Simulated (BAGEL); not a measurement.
**PBE0/6-31G(d) (density fitting with cc-pvqz-jkfit, spherical functions) run of C3H11AlO (SMILES C[Al-](C)(C)[OH2+])**

What is the energy change on altering one bond length of C3H11AlO at PBE0/6-31G* (density fitting with cc-pvqz-jkfit, spherical functions)? 

The results are computed with BAGEL 1.2.2.

3 further runs of the same task are left out: 1 that didn't finish, 2 set aside as unsound or not needed.

## 1. The molecule

The species is C3H11AlO (16 atoms), meant as a singlet with charge 0. SMILES: `C[Al-](C)(C)[OH2+]`. The coordinates come from a PBE0-D4/def2-TZVP relaxation. This is one conformer, not always the lowest.

Bond lengths: C1–Al2 1.979 Å, Al2–C3 1.979 Å, Al2–C4 1.966 Å, Al2–O5 2.056 Å, C1–H6 1.097 Å, C1–H7 1.096 Å, C1–H8 1.097 Å, C3–H9 1.097 Å, C3–H10 1.097 Å, C3–H11 1.096 Å, C4–H12 1.095 Å, C4–H13 1.096 Å, C4–H14 1.095 Å, O5–H15 0.964 Å, O5–H16 0.964 Å. Some angles: C1–Al2–C3 117.8°, C1–Al2–C4 117.9°, C1–Al2–O5 96.3°, C3–Al2–C4 118.0°, C3–Al2–O5 96.3°, C4–Al2–O5 102.6°, Al2–C1–H6 113.5°, Al2–C1–H7 110.5°, Al2–C1–H8 113.0°, Al2–C3–H9 113.0°.

## 2. The energy at PBE0/6-31G(d) (density fitting with cc-pvqz-jkfit, spherical functions)

job.json

```json
{ "bagel": [

{
  "title": "molecule",
  "basis": "6-31gs.json",
  "df_basis": "cc-pvqz-jkfit",
  "angstrom": true,
  "geometry": [
    { "atom": "C", "xyz": [   -0.637980,    0.723110,   -1.712710 ] },
    { "atom": "Al", "xyz": [    0.085580,   -0.140530,   -0.085580 ] },
    { "atom": "C", "xyz": [    1.698930,    0.654370,    0.740480 ] },
    { "atom": "C", "xyz": [   -0.210750,   -2.071140,    0.142530 ] },
    { "atom": "O", "xyz": [   -1.268240,    0.678630,    1.227590 ] },
    { "atom": "H", "xyz": [   -0.585750,    1.818080,   -1.686750 ] },
    { "atom": "H", "xyz": [   -0.069050,    0.414640,   -2.597260 ] },
    { "atom": "H", "xyz": [   -1.679210,    0.445600,   -1.917720 ] },
    { "atom": "H", "xyz": [    1.843550,    0.343900,    1.782560 ] },
    { "atom": "H", "xyz": [    1.707300,    1.750610,    0.717030 ] },
    { "atom": "H", "xyz": [    2.601530,    0.334090,    0.207600 ] },
    { "atom": "H", "xyz": [   -0.016600,   -2.405220,    1.167190 ] },
    { "atom": "H", "xyz": [    0.454110,   -2.651670,   -0.507280 ] },
    { "atom": "H", "xyz": [   -1.233710,   -2.369370,   -0.110180 ] },
    { "atom": "H", "xyz": [   -0.808840,    1.221910,    1.877580 ] },
    { "atom": "H", "xyz": [   -1.880870,    1.252980,    0.754900 ] }
  ]
},
{
  "title": "ks",
  "xc_func": "pbe0"
},
{
  "title": "print",
  "file": "orbitals.molden",
  "orbitals": true
}

]}
```

The basis set 6-31G* is read from a file made from the Basis Set Exchange's data (not shown).

Started as:

```sh
$ BAGEL_NUM_THREADS=1 BAGEL job.json > job.out
```

Standard output:

```text
* using 1 threads per process

  ===============================================================
  ===============================================================

  *** Geometry ***

  { "atom" : "C", "xyz" : [     -1.205607,      1.366480,     -3.236553 ] },
  { "atom" : "Al", "xyz" : [      0.161723,     -0.265563,     -0.161723 ] },
  { "atom" : "C", "xyz" : [      3.210512,      1.236580,      1.399304 ] },
  { "atom" : "C", "xyz" : [     -0.398260,     -3.913887,      0.269343 ] },
  { "atom" : "O", "xyz" : [     -2.396626,      1.282425,      2.319809 ] },
  { "atom" : "H", "xyz" : [     -1.106907,      3.435673,     -3.187496 ] },
  { "atom" : "H", "xyz" : [     -0.130486,      0.783556,     -4.908110 ] },
  { "atom" : "H", "xyz" : [     -3.173247,      0.842062,     -3.623966 ] },
  { "atom" : "H", "xyz" : [      3.483805,      0.649877,      3.368550 ] },
  { "atom" : "H", "xyz" : [      3.226329,      3.308173,      1.354990 ] },
  { "atom" : "H", "xyz" : [      4.916179,      0.631339,      0.392307 ] },
  { "atom" : "H", "xyz" : [     -0.031369,     -4.545207,      2.205669 ] },
  { "atom" : "H", "xyz" : [      0.858144,     -5.010930,     -0.958620 ] },
  { "atom" : "H", "xyz" : [     -2.331374,     -4.477460,     -0.208210 ] },
  { "atom" : "H", "xyz" : [     -1.528486,      2.309075,      3.548112 ] },
  { "atom" : "H", "xyz" : [     -3.554329,      2.367789,      1.426554 ] },

  Number of auxiliary basis functions:     1133

  Since a DF basis is specified, we compute 2- and 3-index integrals:
    o Being stored without compression. Storage requirement is 0.084 GB

  Number of basis functions:       96
  Number of electrons      :       50

    * METHOD: MOLECULE                             1.56

  *** Kohn-Sham DFT ***

    * Removing 32285 points whose weight is below 1.00e-10
    * Grid points: 206211

  === Nuclear Repulsion ===
   235.9991772025

       - DIIS with orbital gradients will be used.

  === KS iteration (pbe0 / 6-31gs.json) ===
      0       -385.42652637          0.11246651           0.87
      1       -319.63416166          0.12591538           0.86
      2       -348.51785937          0.17121188           0.85
      3       -403.12130360          0.15435032           0.84
      4       -421.66589502          0.11099277           0.88
      5       -427.24313865          0.11093441           0.84
      6       -432.37042676          0.08495643           0.85
      7       -408.78520675          0.08865437           0.85
      8       -420.94676614          0.11156671           0.85
      9       -431.96261051          0.05675981           0.85
     10       -437.65633256          0.02907436           0.85
     11       -437.96208717          0.01948016           0.85
     12       -438.04597014          0.01574921           0.87
     13       -438.23243131          0.00393578           0.85
     14       -438.24146965          0.00225475           0.86
     15       -438.24527013          0.00034574           0.86
     16       -438.24534690          0.00011454           0.87
     17       -438.24535457          0.00001813           0.86
     18       -438.24535474          0.00000835           0.86
     19       -438.24535477          0.00000145           0.88
     20       -438.24535478          0.00000024           0.86
     21       -438.24535478          0.00000012           0.86
     22       -438.24535478          0.00000004           0.86
     23       -438.24535478          0.00000001           0.86
     24       -438.24535478          0.00000000           0.86
    * SCF iteration converged.

    * Permanent dipole moment:
           (    0.821337,    -1.128691,    -0.814063) a.u.

    * METHOD: KS                                  22.83

    * METHOD: PRINT                                0.01

  ===============================================================
```

It took 25 s on 1 thread of Intel Xeon 6975P-C (Granite Rapids), shared host; peak memory 0.92 GiB.

## 3. The distorted shape, same level

dft.json

```json
{ "bagel": [

{
  "title": "molecule",
  "basis": "6-31gs.json",
  "df_basis": "cc-pvqz-jkfit",
  "angstrom": true,
  "geometry": [
    { "atom": "C", "xyz": [      -0.434918,       0.600243,      -1.909675 ] },
    { "atom": "Al", "xyz": [       0.288642,      -0.263397,      -0.282545 ] },
    { "atom": "C", "xyz": [       1.901992,       0.531503,       0.543515 ] },
    { "atom": "C", "xyz": [      -0.007688,      -2.194007,      -0.054435 ] },
    { "atom": "O", "xyz": [      -1.268240,       0.678630,       1.227590 ] },
    { "atom": "H", "xyz": [      -0.382688,       1.695213,      -1.883715 ] },
    { "atom": "H", "xyz": [       0.134012,       0.291773,      -2.794225 ] },
    { "atom": "H", "xyz": [      -1.476148,       0.322733,      -2.114685 ] },
    { "atom": "H", "xyz": [       2.046612,       0.221033,       1.585595 ] },
    { "atom": "H", "xyz": [       1.910362,       1.627743,       0.520065 ] },
    { "atom": "H", "xyz": [       2.804592,       0.211223,       0.010635 ] },
    { "atom": "H", "xyz": [       0.186462,      -2.528087,       0.970225 ] },
    { "atom": "H", "xyz": [       0.657172,      -2.774537,      -0.704245 ] },
    { "atom": "H", "xyz": [      -1.030648,      -2.492237,      -0.307145 ] },
    { "atom": "H", "xyz": [      -0.808840,       1.221910,       1.877580 ] },
    { "atom": "H", "xyz": [      -1.880870,       1.252980,       0.754900 ] }
  ]
},

{
  "title": "ks",
  "xc_func": "pbe0"
},

{
  "title": "print",
  "file": "orbitals.molden",
  "orbitals": true
}

]}
```

The basis set 6-31G* is read from a file made from the Basis Set Exchange's data (not shown).

Started as:

```sh
$ BAGEL_NUM_THREADS=1 BAGEL dft.json > dft.out
```

Standard output:

```text
* using 1 threads per process

  ===============================================================
  ===============================================================

  *** Geometry ***

  { "atom" : "C", "xyz" : [     -0.821876,      1.134295,     -3.608763 ] },
  { "atom" : "Al", "xyz" : [      0.545454,     -0.497748,     -0.533933 ] },
  { "atom" : "C", "xyz" : [      3.594244,      1.004395,      1.027094 ] },
  { "atom" : "C", "xyz" : [     -0.014528,     -4.146072,     -0.102867 ] },
  { "atom" : "O", "xyz" : [     -2.396626,      1.282425,      2.319809 ] },
  { "atom" : "H", "xyz" : [     -0.723176,      3.203488,     -3.559705 ] },
  { "atom" : "H", "xyz" : [      0.253246,      0.551371,     -5.280320 ] },
  { "atom" : "H", "xyz" : [     -2.789515,      0.609877,     -3.996175 ] },
  { "atom" : "H", "xyz" : [      3.867536,      0.417692,      2.996340 ] },
  { "atom" : "H", "xyz" : [      3.610061,      3.075988,      0.982780 ] },
  { "atom" : "H", "xyz" : [      5.299911,      0.399154,      0.020097 ] },
  { "atom" : "H", "xyz" : [      0.352362,     -4.777392,      1.833460 ] },
  { "atom" : "H", "xyz" : [      1.241875,     -5.243115,     -1.330830 ] },
  { "atom" : "H", "xyz" : [     -1.947642,     -4.709645,     -0.580420 ] },
  { "atom" : "H", "xyz" : [     -1.528486,      2.309075,      3.548112 ] },
  { "atom" : "H", "xyz" : [     -3.554329,      2.367789,      1.426554 ] },

  Number of auxiliary basis functions:     1133

  Since a DF basis is specified, we compute 2- and 3-index integrals:
    o Being stored without compression. Storage requirement is 0.084 GB

  Number of basis functions:       96
  Number of electrons      :       50

    * METHOD: MOLECULE                             1.34

  *** Kohn-Sham DFT ***

    * Removing 31756 points whose weight is below 1.00e-10
    * Grid points: 206740

  === Nuclear Repulsion ===
   228.9189770151

       - DIIS with orbital gradients will be used.

  === KS iteration (pbe0 / 6-31gs.json) ===
      0       -387.36292155          0.11617008           0.89
      1       -321.65529150          0.12425170           0.83
      2       -351.92294860          0.15488015           0.83
      3       -407.82378485          0.15418777           0.84
      4       -421.54770161          0.10378646           0.83
      5       -430.49851381          0.09615842           0.85
      6       -434.85390685          0.06204030           0.83
      7       -419.58227475          0.09544901           0.85
      8       -432.51142675          0.05237081           0.83
      9       -438.11313845          0.01291012           0.82
     10       -438.16383496          0.01040617           0.84
     11       -438.22835642          0.00371568           0.83
     12       -438.23199603          0.00349212           0.85
     13       -438.23994464          0.00090055           0.85
     14       -438.24046859          0.00015645           0.84
     15       -438.24048738          0.00003657           0.84
     16       -438.24048831          0.00000488           0.84
     17       -438.24048832          0.00000343           0.86
     18       -438.24048833          0.00000044           0.83
     19       -438.24048833          0.00000031           0.80
     20       -438.24048833          0.00000007           0.82
     21       -438.24048833          0.00000001           0.82
     22       -438.24048833          0.00000000           0.83
    * SCF iteration converged.

    * Permanent dipole moment:
           (    0.736575,    -1.073830,    -0.731774) a.u.

    * METHOD: KS                                  20.60

    * METHOD: PRINT                                0.01

  ===============================================================
```

It took 23 s on 1 thread of Intel Xeon 6975P-C (Granite Rapids), shared host; peak memory 0.92 GiB.

## 4. Summary of results

At PBE0/6-31G* (density fitting with cc-pvqz-jkfit, spherical functions):

| quantity | value |
| --- | --- |
| first shape: total energy | -438.24535 Eh |
| first shape: dipole moment | 4.11 D |
| first shape: HOMO energy | -6.60 eV |
| first shape: LUMO energy | 0.45 eV |
| first shape: HOMO–LUMO gap | 7.05 eV |
| distorted shape: total energy | -438.24049 Eh |
| distorted shape: dipole moment | 3.80 D |
| distorted shape: HOMO energy | -6.72 eV |
| distorted shape: LUMO energy | 0.47 eV |
| distorted shape: HOMO–LUMO gap | 7.19 eV |
| energy change with the Al2–O5 bond stretched from 2.056 to 2.365 Å | 0.132 eV |

**Reading.** With the Al2–O5 bond stretched from 2.056 to 2.365 Å the energy rises by 0.13 eV (3.1 kcal/mol). The first shape isn't relaxed at this level, so the change isn't measured from a minimum.
